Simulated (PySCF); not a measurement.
# C₃H₇GeN: core binding energies at several levels of theory, part 3 of 3

PySCF 2.14.0. Atoms count from 0.

## 10. Core holes by ΔSCF: SCAN, non-relativistic

What the job is given:

```
{"job": {"kind": "xps", "x2c": false}, "charge": 0, "multiplicity": 1}
C     -1.003128     2.594257    -0.422853
C     -0.474801     1.564951    -0.042589
Ge     0.377543    -0.066779     0.510181
C     -0.900447    -1.515372     0.329468
N      1.851413    -0.469243    -0.506515
H     -1.469530     3.504471    -0.755850
H      0.869316     0.132722     1.952818
H     -1.245069    -1.585618    -0.712551
H     -1.773897    -1.339161     0.972781
H     -0.427179    -2.466387     0.612316
H      2.596779     0.220015    -0.441396
H      1.640954    -0.604811    -1.492876
```

Method: delta-SCF UKS SCAN, pcX-2 on the ionised atom, pcseg-1 elsewhere, non-relativistic.

What it wrote:

```text
ground state, core basis on atom 0 (C), 149 functions
  cycle   1  E = -2249.73776948  |g| = 6.95e-01
  cycle   2  E = -2249.62268620  |g| = 9.45e-01
  cycle   3  E = -2249.84866908  |g| = 1.58e-01
  cycle   4  E = -2249.85408711  |g| = 7.07e-02
  cycle   5  E = -2249.85497751  |g| = 4.18e-02
  cycle   6  E = -2249.85542815  |g| = 6.70e-03
  cycle   7  E = -2249.85544002  |g| = 1.86e-03
  cycle   8  E = -2249.85543975  |g| = 8.39e-04
  cycle   9  E = -2249.85543770  |g| = 1.84e-04
  E(ground) = -2249.99410124 Eh
hole in C 1s of atom 0
  cycle   1  E = -2238.61604808  |g| = 1.50e+00
  cycle   2  E = -2235.12701428  |g| = 2.57e+00
  cycle   3  E = -2238.66219505  |g| = 9.67e-01
  cycle   4  E = -2238.98691187  |g| = 6.68e-01
  cycle   5  E = -2239.14369197  |g| = 3.36e-01
  cycle   6  E = -2239.19401476  |g| = 8.15e-02
  cycle   7  E = -2239.19791525  |g| = 3.03e-02
  cycle   8  E = -2239.19853747  |g| = 1.59e-02
  cycle   9  E = -2239.19883890  |g| = 8.34e-03
  cycle  10  E = -2239.19898706  |g| = 5.66e-03
  cycle  11  E = -2239.19907022  |g| = 2.51e-03
  cycle  12  E = -2239.19908148  |g| = 1.07e-03
  cycle  13  E = -2239.19908129  |g| = 4.17e-04
  E(ion) = -2239.33672440 Eh   <S^2> = 0.8480   hole on atom = 1.000   binding energy = 290.002 eV
ground state, core basis on atom 1 (C), 149 functions
  cycle   1  E = -2249.85648275  |g| = 5.20e-02
  cycle   2  E = -2249.85410615  |g| = 1.01e-01
  cycle   3  E = -2249.85661766  |g| = 2.66e-02
  cycle   4  E = -2249.85680549  |g| = 5.34e-03
  cycle   5  E = -2249.85681192  |g| = 1.45e-03
  cycle   6  E = -2249.85681395  |g| = 2.76e-04
  E(ground) = -2249.99522447 Eh
hole in C 1s of atom 1
  cycle   1  E = -2238.62502450  |g| = 1.51e+00
  cycle   2  E = -2236.12882040  |g| = 2.34e+00
  cycle   3  E = -2238.79793411  |g| = 8.65e-01
  cycle   4  E = -2239.10159752  |g| = 4.81e-01
  cycle   5  E = -2239.16543113  |g| = 2.85e-01
  cycle   6  E = -2239.20038059  |g| = 8.89e-02
  cycle   7  E = -2239.20516599  |g| = 2.18e-02
  cycle   8  E = -2239.20570673  |g| = 1.36e-02
  cycle   9  E = -2239.20605481  |g| = 8.54e-03
  cycle  10  E = -2239.20627426  |g| = 5.17e-03
  cycle  11  E = -2239.20633280  |g| = 2.60e-03
  cycle  12  E = -2239.20634116  |g| = 9.52e-04
  cycle  13  E = -2239.20634453  |g| = 3.38e-04
  E(ion) = -2239.34371041 Eh   <S^2> = 0.8712   hole on atom = 1.000   binding energy = 289.842 eV
ground state, core basis on atom 3 (C), 149 functions
  cycle   1  E = -2249.85235966  |g| = 4.16e-02
  cycle   2  E = -2249.85192184  |g| = 4.51e-02
  cycle   3  E = -2249.85208235  |g| = 3.75e-02
  cycle   4  E = -2249.85244474  |g| = 9.58e-03
  cycle   5  E = -2249.85247037  |g| = 7.41e-04
  cycle   6  E = -2249.85246849  |g| = 1.33e-04
  E(ground) = -2249.99009479 Eh
hole in C 1s of atom 3
  cycle   1  E = -2238.61502118  |g| = 1.50e+00
  cycle   2  E = -2237.94595986  |g| = 1.79e+00
  cycle   3  E = -2239.11377630  |g| = 3.94e-01
  cycle   4  E = -2239.07769588  |g| = 4.35e-01
  cycle   5  E = -2239.18340388  |g| = 9.67e-02
  cycle   6  E = -2239.18783969  |g| = 3.28e-02
  cycle   7  E = -2239.18832417  |g| = 1.02e-02
  cycle   8  E = -2239.18835751  |g| = 6.49e-03
  cycle   9  E = -2239.18838202  |g| = 1.11e-03
  cycle  10  E = -2239.18838188  |g| = 5.02e-04
  cycle  11  E = -2239.18838220  |g| = 1.80e-04
  E(ion) = -2239.32541256 Eh   <S^2> = 0.7680   hole on atom = 1.000   binding energy = 290.201 eV
ground state, core basis on atom 4 (N), 149 functions
  cycle   1  E = -2249.86675093  |g| = 4.76e-02
  cycle   2  E = -2249.86671644  |g| = 2.31e-02
  cycle   3  E = -2249.86665563  |g| = 2.79e-02
  cycle   4  E = -2249.86681938  |g| = 8.82e-03
  cycle   5  E = -2249.86683685  |g| = 2.62e-03
  cycle   6  E = -2249.86683921  |g| = 4.49e-04
  E(ground) = -2250.00283984 Eh
hole in N 1s of atom 4
  cycle   1  E = -2234.30587282  |g| = 1.85e+00
  cycle   2  E = -2233.25796699  |g| = 2.22e+00
  cycle   3  E = -2234.87045826  |g| = 5.24e-01
  cycle   4  E = -2234.85317584  |g| = 4.99e-01
  cycle   5  E = -2234.98630314  |g| = 2.22e-01
  cycle   6  E = -2235.01293075  |g| = 4.59e-02
  cycle   7  E = -2235.01404861  |g| = 7.74e-03
  cycle   8  E = -2235.01408471  |g| = 3.20e-03
  cycle   9  E = -2235.01408954  |g| = 1.77e-03
  cycle  10  E = -2235.01409200  |g| = 7.85e-04
  cycle  11  E = -2235.01409329  |g| = 2.92e-04
  E(ion) = -2235.14926031 Eh   <S^2> = 0.7658   hole on atom = 1.000   binding energy = 404.186 eV
```

It took 29 s on 1 thread of Arm Neoverse V1, shared host; peak memory 0.5 GiB.

The holes in one table. −ε is the ground-state orbital energy:

```
     hole  stands for                 environment          ΔSCF (eV)  −ε (eV)   ⟨S²⟩
C1s on C0          C0      terminal alkyne carbon             290.00    273.5  0.848
C1s on C1          C1               alkyne carbon  289.84 (doubtful)    273.3  0.871
C1s on C3          C3  methyl carbon bonded to Ge             290.20    273.5  0.768
N1s on N4          N4  nitrogen bonded to Ge, 2 H             404.19    385.3  0.766
```

Doubtful: the ion did not converge, its hole moved, or its ⟨S²⟩ is well above 0.75. Rows just under that mark are hardly safer.

## 11. What came out

The summary covers parts 1 to 3.

| quantity | value |
| --- | --- |
| point group | C1 |
| rotational constants (main isotopes) | 5.00, 2.45, 1.91 GHz |
| C1s binding energies, SCAN/pcX-2 (standing for 2 of 3 atoms) | C3 290.32, C0 290.09 eV |
| N1s binding energies, SCAN/pcX-2 | N4 404.39 eV |
| C1s binding energies, B3LYP/pcX-2 | C3 290.41, C0 290.29, C1 290.10 eV |
| N1s binding energies, B3LYP/pcX-2 | N4 404.33 eV |
| C1s binding energies, PBE0/pcX-2 | C3 289.87, C0 289.75, C1 289.60 eV |
| N1s binding energies, PBE0/pcX-2 | N4 403.85 eV |
| C1s binding energies, PBE/pcX-2 | C3 289.50, C0 289.27, C1 289.15 eV |
| N1s binding energies, PBE/pcX-2 | N4 403.52 eV |
| C1s binding energies, HF/pcX-2 (standing for 1 of 3 atoms) | C3 290.15 eV |
| N1s binding energies, HF/pcX-2 | N4 404.03 eV |
| C1s binding energies, SCAN/pcX-1 (standing for 2 of 3 atoms) | C3 290.33, C0 290.14 eV |
| N1s binding energies, SCAN/pcX-1 | N4 404.40 eV |
| C1s binding energies, SCAN/def2-TZVP (standing for 2 of 3 atoms) | C3 290.77, C0 290.53 eV |
| N1s binding energies, SCAN/def2-TZVP | N4 404.97 eV |
| C1s binding energies, SCAN/pcX-2, non-relativistic (standing for 2 of 3 atoms) | C3 290.20, C0 290.00 eV |
| N1s binding energies, SCAN/pcX-2, non-relativistic | N4 404.19 eV |

In words: Single values in the summary come from the first sound run of each kind (SCAN/pcX-2), which need not be the best level. The start of the PBE0/def2-SVP relaxation was shaken at random by about 0.01 Å, so part of the energy gained, and of the first lengths quoted, undoes that. The optimisation took 8 steps and gained 0.202 eV; among the close pairs (by a distance rule), C0–C1 changed most, from 1.170 to 1.218 Å. At SCAN/pcX-2: C3 (methyl carbon bonded to Ge) binds its C1s electron 0.24 eV more tightly than C0 (terminal alkyne carbon). Only 2 of the 3 C atoms are covered by sound results. At B3LYP/pcX-2: C3 (methyl carbon bonded to Ge) binds its C1s electron 0.31 eV more tightly than C1 (alkyne carbon). At PBE/pcX-2: The C1s levels kept as sound span 0.35 eV, from C1 (alkyne carbon) up to C3 (methyl carbon bonded to Ge). At SCAN/pcX-1: C3 (methyl carbon bonded to Ge) binds its C1s electron 0.19 eV more tightly than C0 (terminal alkyne carbon). At SCAN/pcX-2, non-relativistic: The C1s levels kept as sound span 0.20 eV, from C0 (terminal alkyne carbon) up to C3 (methyl carbon bonded to Ge).
